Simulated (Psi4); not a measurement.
# B3LYP/def2-SVP run of C2H3AlF2 (SMILES C=[CH][Al]([F])[F])

Aim: the energy change on altering one bond length of C2H3AlF2 at B3LYP/def2-SVP, from 2 runs. 

The calculation is run with Psi4 1.11.

2 further runs of the same task are left out: 2 set aside as unsound or not needed. Runs told in other sessions of the task aren't counted.

### Step 1. The system as given

C2H3AlF2 has 8 atoms, charge 0, and is taken as a singlet. As SMILES, `C=[CH][Al]([F])[F]`. Geometry: relaxed at PBE0-D4/def2-TZVP.

Bond lengths: C1–C2 1.335 Å, C2–Al3 1.916 Å, Al3–F4 1.642 Å, Al3–F5 1.643 Å, C1–H6 1.087 Å, C1–H7 1.088 Å, C2–H8 1.089 Å. Angles: C1–C2–Al3 120.5°, C2–Al3–F4 122.8°, C2–Al3–F5 119.7°, F4–Al3–F5 117.5°, C1–C2–H8 117.7°, Al3–C2–H8 121.8°, C2–C1–H6 122.1°, C2–C1–H7 122.3°, H6–C1–H7 115.6°.

### Step 2. Energy and gradient at B3LYP/def2-SVP

Contents of c2h3alf2.dat:

```
memory 2200 mb

molecule {
  C
  C 1 1.334804
  Al 2 1.916009 1 120.53667
  F 3 1.641763 2 122.79475 1 179.96774
  F 3 1.643162 4 117.51078 2 -179.99822
  H 1 1.087079 2 122.06927 3 0.01278
  H 1 1.088006 6 115.58383 2 -179.98659
  H 2 1.088532 1 117.65169 6 -179.99284
  symmetry c1
}

set basis def2-SVP
set puream true
set e_convergence 1e-09
set d_convergence 1e-08
set scf_type pk
set dft_radial_points 99
set dft_spherical_points 590

e_tot, wfn = gradient('b3lyp', return_wfn=True)
oeprop(wfn, 'DIPOLE', 'WIBERG_LOWDIN_INDICES', 'MULLIKEN_CHARGES')
```

On the command line:

```bash
$ psi4 c2h3alf2.dat c2h3alf2.out -n 1
```

c2h3alf2.out:

```text
[...]
  Running in c1 symmetry.
[...]
  Nuclear repulsion =  202.225459158216665
[...]
  Multiplicity = 1
[...]
  Nalpha       = 23
  Nbeta        = 23
[...]
    Number of basis functions: 89
[...]
   @RKS iter   1:  -519.62624671752849   -5.83761e-01   9.94318e-03 ADIIS/DIIS
[...]
   @RKS iter  12:  -519.99036064106622   -2.27374e-13   1.08396e-09 DIIS
[...]
    Orbital Energies [Eh]
    ---------------------
    Doubly Occupied:
       1A    -56.060419     2A    -24.651223     3A    -24.651180
       4A    -10.214811     5A    -10.190021     6A     -4.164254
       7A     -2.723866     8A     -2.719481     9A     -2.716483
      10A     -1.126432    11A     -1.117870    12A     -0.767430
      13A     -0.576881    14A     -0.485148    15A     -0.465188
      16A     -0.437225    17A     -0.426749    18A     -0.415429
      19A     -0.406721    20A     -0.398959    21A     -0.390963
      22A     -0.321878    23A     -0.301508
[...]
  @RKS Final Energy:  -519.99036064106622
   => Energetics <=
    Nuclear Repulsion Energy =            202.2254591582166654
    One-Electron Energy =               -1123.0860006629852705
    Two-Electron Energy =                 442.6014259919807614
    DFT Exchange-Correlation Energy =     -41.7312451282782888
    Empirical Dispersion Energy =           0.0000000000000000
    VV10 Nonlocal Energy =                  0.0000000000000000
    Total Energy =                       -519.9903606410662178
[...]
  -Total Gradient:
     Atom            X                  Y                   Z
    ------   -----------------  -----------------  -----------------
       1        0.000017738174    -0.000232014438     0.005045970113
       2       -0.000006026905     0.004107502285    -0.007683004370
       3        0.000003658695    -0.008418270950     0.003763235340
       4       -0.000005068747     0.000843212867    -0.010963153670
       5        0.000003089144     0.009554736990     0.005236684981
       6       -0.000005437238     0.005427025833     0.003901598955
       7       -0.000005234858    -0.005566590168     0.003920816300
       8       -0.000002593653    -0.005773050003    -0.003220986318
[...]
 Multipole Moments:
 ------------------------------------------------------------------------------------
     Multipole            Electronic (a.u.)      Nuclear  (a.u.)        Total (a.u.)
 ------------------------------------------------------------------------------------
 L = 1.  Multiply by 2.5417464519 to convert [e a0] to [Debye]
 Dipole X            :          0.0000922           -0.0000593            0.0000329
 Dipole Y            :         -6.2315537            6.9501113            0.7185577
 Dipole Z            :          6.1012983           -6.6322943           -0.5309960
 Magnitude           :                                                    0.8934662
[...]
  Mulliken Charges: (a.u.)
   Center  Symbol    Alpha    Beta     Spin     Total
       1     C     2.99714  2.99714  0.00000  0.00572
       2     C     3.14893  3.14893  0.00000 -0.29786
       3    AL     6.01507  6.01507  0.00000  0.96987
       4     F     4.69414  4.69414  0.00000 -0.38828
       5     F     4.69539  4.69539  0.00000 -0.39079
       6     H     0.48026  0.48026  0.00000  0.03948
       7     H     0.48400  0.48400  0.00000  0.03201
       8     H     0.48507  0.48507  0.00000  0.02986
   Total alpha = 23.00000, Total beta = 23.00000, Total charge =  0.00000
[...]
```

Run time: 19 s. Hardware: 1 thread of Intel Xeon Platinum 8488C (Sapphire Rapids), shared host; peak memory 1.2 GiB.

### Step 3. The distorted shape, same level

Contents of run.py:

```python
import psi4

psi4.set_memory(2200000000)
psi4.set_num_threads(1)
psi4.core.set_output_file('psi4.out', False)

m = psi4.geometry("""
0 1
C      0.177309    -0.467385     1.386498
C     -0.496191    -1.038085     0.385298
Al    -0.548591    -0.217285    -1.345202
F     -1.358491    -0.870585    -2.615102
F      0.241609     1.201115    -1.597602
H      0.981300     0.938700     1.198400
H      0.226609    -0.907485     2.380298
H     -1.007391    -1.976885     0.590798
symmetry c1
""")

psi4.set_options({
    'basis': 'def2-SVP',
    'puream': True,
    'e_convergence': 1e-09,
    'd_convergence': 1e-08,
    'scf_type': 'pk',
    'dft_radial_points': 99,
    'dft_spherical_points': 590,
})

E, wfn = psi4.gradient('b3lyp', molecule=m, return_wfn=True)
psi4.oeprop(wfn, 'MAYER_INDICES', 'MULLIKEN_CHARGES', 'WIBERG_LOWDIN_INDICES')
print('gradient / Eh bohr^-1')
print(E.np.round(6))
print(f'energy = {wfn.energy():.10f} Eh')
```

On the command line:

```bash
$ python run.py
```

psi4.out (excerpt; [...] marks lines left out):

```text
[...]
  Running in c1 symmetry.
[...]
  Nuclear repulsion =  200.738402300069311
[...]
  Multiplicity = 1
[...]
  Nalpha       = 23
  Nbeta        = 23
[...]
    Number of basis functions: 89
[...]
   @RKS iter   1:  -519.50273787135450   -6.07448e-01   1.03215e-02 DIIS/ADIIS
[...]
   @RKS iter  12:  -519.91633019879464   -7.61702e-12   4.33265e-09 DIIS
[...]
  @RKS Final Energy:  -519.91633019879464
   => Energetics <=
    Nuclear Repulsion Energy =            200.7384023000693105
    One-Electron Energy =               -1120.0445185420235248
    Two-Electron Energy =                 441.0137249346842623
    DFT Exchange-Correlation Energy =     -41.6239388915246664
    Empirical Dispersion Energy =           0.0000000000000000
    VV10 Nonlocal Energy =                  0.0000000000000000
    Total Energy =                       -519.9163301987946397
[...]
 Multipole Moments:
 ------------------------------------------------------------------------------------
     Multipole            Electronic (a.u.)      Nuclear  (a.u.)        Total (a.u.)
 ------------------------------------------------------------------------------------
 L = 1.  Multiply by 2.5417464519 to convert [e a0] to [Debye]
 Dipole X            :         -1.7755814            1.7496279           -0.0259535
 Dipole Y            :          1.4782815           -1.9346653           -0.4563838
 Dipole Z            :         -8.3377554            9.1287157            0.7909603
 Magnitude           :                                                    0.9135524
[...]
  -Total Gradient:
     Atom            X                  Y                   Z
    ------   -----------------  -----------------  -----------------
       1       -0.035765556248    -0.065979518882     0.014860554627
       2       -0.005750173960    -0.012348799881     0.005747831748
       3       -0.001034500592     0.002587494570    -0.008169753500
       4        0.005266305104     0.004242764911     0.008267925764
       5       -0.004449022734    -0.008618534351     0.002636288189
       6        0.045090326948     0.079399478460    -0.011571209631
       7       -0.006146712579    -0.005702868424    -0.008180271120
       8        0.002814611925     0.006459450384    -0.003588156518
[...]
  Mulliken Charges: (a.u.)
   Center  Symbol    Alpha    Beta     Spin     Total
       1     C     3.03183  3.03183  0.00000 -0.06367
[...]
```

Standard output:

```text
gradient / Eh bohr^-1
[[-0.035766 -0.06598   0.014861]
 [-0.00575  -0.012349  0.005748]
 [-0.001035  0.002587 -0.00817 ]
 [ 0.005266  0.004243  0.008268]
 [-0.004449 -0.008619  0.002636]
 [ 0.04509   0.079399 -0.011571]
 [-0.006147 -0.005703 -0.00818 ]
 [ 0.002815  0.006459 -0.003588]]
energy = -519.9163301988 Eh
```

It took 20 s on 1 thread of Intel Xeon Platinum 8488C (Sapphire Rapids), shared host; peak memory 1.2 GiB.

### Step 4. Summary of results

Level: B3LYP/def2-SVP.

```
                                                         quantity          value
                                        first shape: total energy  -519.99036 Eh
                                       first shape: dipole moment         2.27 D
                                         first shape: HOMO energy       -8.20 eV
                                         first shape: LUMO energy       -1.39 eV
                                       first shape: HOMO–LUMO gap        6.82 eV
                            first shape: largest force on an atom     0.565 eV/Å
                                    distorted shape: total energy  -519.91633 Eh
                                   distorted shape: dipole moment         2.32 D
                                     distorted shape: HOMO energy       -8.32 eV
                                     distorted shape: LUMO energy       -1.43 eV
                                   distorted shape: HOMO–LUMO gap        6.89 eV
                        distorted shape: largest force on an atom     4.733 eV/Å
energy change with the C1–H6 bond stretched from 1.087 to 1.631 Å       2.014 eV
```

What this shows: With the C1–H6 bond stretched from 1.087 to 1.631 Å the energy rises by 2.01 eV (194 kJ/mol). The first shape isn't relaxed at this level, so the change isn't measured from a minimum. The largest force (first shape) is 0.57 eV/Å: the shape isn't a stationary point for this species at this level. Mulliken charges (first shape) run from -0.39 on F5 to +0.97 on Al3. Mulliken charges (distorted shape) run from -0.39 on F5 to +0.99 on Al3.
